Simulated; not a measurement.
# WO: a trial structure relaxed

Aim: relax a trial structure of WO and see where it ends.

Computed with an electronic-structure code (DFT PBE, scalar-relativistic, plane waves, PAW, unless a step's input says otherwise).

1 further run of the same task is left out (set aside as unsound or not needed).

## Step 1: The system as given

The structure is cubic, space group Fd-3m (No. 227). Conventional cell: a = 6.077 Å, b = 6.077 Å, c = 6.077 Å, α = 90.00°, β = 90.00°, γ = 90.00°. Around W (site symmetry -43m) lie 4 W at 2.63 Å and 4 O at 2.63 Å. O (site symmetry -43m) has 4 W at 2.63 Å and 4 O at 2.63 Å as nearest neighbours.

Structure file:

```cif
data_structure
_symmetry_space_group_name_H-M 'Fd-3m:1'
_symmetry_Int_Tables_number 227
_cell_length_a 6.0766
_cell_length_b 6.0766
_cell_length_c 6.0766
_cell_angle_alpha 90.000
_cell_angle_beta 90.000
_cell_angle_gamma 90.000
_cell_volume 224.37
loop_
_atom_site_label
_atom_site_type_symbol
_atom_site_symmetry_multiplicity
_atom_site_Wyckoff_symbol
_atom_site_fract_x
_atom_site_fract_y
_atom_site_fract_z
_atom_site_occupancy
W1 W 8 a 0.50000 0.00000 0.50000 1
O1 O 8 b 0.00000 0.00000 0.50000 1
```

A structure generator made this guess: species swapped into a database cell of NaIn (Fd-3m, No. 227), with O on the Na sites and W on the In sites. The dimensions are guesses.

## Step 2: Probe: one point on a coarse mesh

input.yaml

```yaml
crystal:
  lattice:
    - [0.0, 3.03828128, 3.03828128]
    - [3.03828128, 0.0, 3.03828128]
    - [3.03828128, 3.03828128, 0.0]
  atoms:
    - { symbol: W, position: [0.5, 0.5, 0.5] }
    - { symbol: W, position: [0.75, 0.75, 0.75] }
    - { symbol: O, position: [0.0, 0.0, 0.0] }
    - { symbol: O, position: [0.25, 0.25, 0.25] }
basis:
  ecutwfc: 420
kpoints:
  mp_grid: { grid: [6, 6, 6] }
hamiltonian:
  xc: pbe
scf:
  occupations: { method: gaussian, width: 0.1 }
  lower_state_search: "off"
output:
  forces: true
  stress: true
  eigenvalues: true
```

The run is started by

```sh
$ dft run input.yaml --threads 1 --pin off --max-ram 2048MiB --backend cpu --events-out ev --progress --plain --runs-dir out
```

Standard output (excerpt; [...] marks lines left out):

```text
[...]
SCF converged after 6 iterations
Free energy (F): -21895.219623 eV
[...]
E sigma→0 (E₀):  -21895.204239 eV
Entropy (-TS):   -0.030769 eV (-7.692 meV/atom)
Fermi energy:    13.620869 eV
[...]
--- Forces (eV/Å), atoms counted from 1 ---
  atom   1  W     -0.00000000    -0.00000000    -0.00000000
  atom   2  W     -0.00000000     0.00000000     0.00000000
  atom   3  O     -0.00000000     0.00000000    -0.00000000
  atom   4  O      0.00000000    -0.00000000     0.00000000
[...]
--- Stress (GPa, compression-positive) ---
      -18.570679      -0.000000       0.000000
       -0.000000     -18.570679       0.000000
        0.000000      -0.000000     -18.570679
  P = ⅓ Tr σ = -18.5707 GPa (-185.707 kbar)
--- Band table (eV; the first three rows and the last of 16) ---
  k-point 0: bands = ["-60.3379", "-60.1471", "-24.7947", "-24.7947", "-24.7947", "-24.1571", "-24.1571", "-24.1571", "-4.5120", "-2.8188", "9.4168", "9.4168", "9.4168", "10.5194", "10.5194", "10.5194", "10.5303", "11.4980", "11.4980", "13.6878", "13.6878", "13.6878", "16.8342", "16.8342"]
[...]
```

Run time: 1 s. Hardware: 1 thread of AMD EPYC 7B13 (Zen 3), shared host; peak memory 0.36 GiB.

The probe gives pressure -18.6 GPa, largest force 0.00 eV/Å, gap on this mesh none (metal). A guess like this is first relaxed loosely on the coarse mesh.

(Continued in part 2 of 3.)
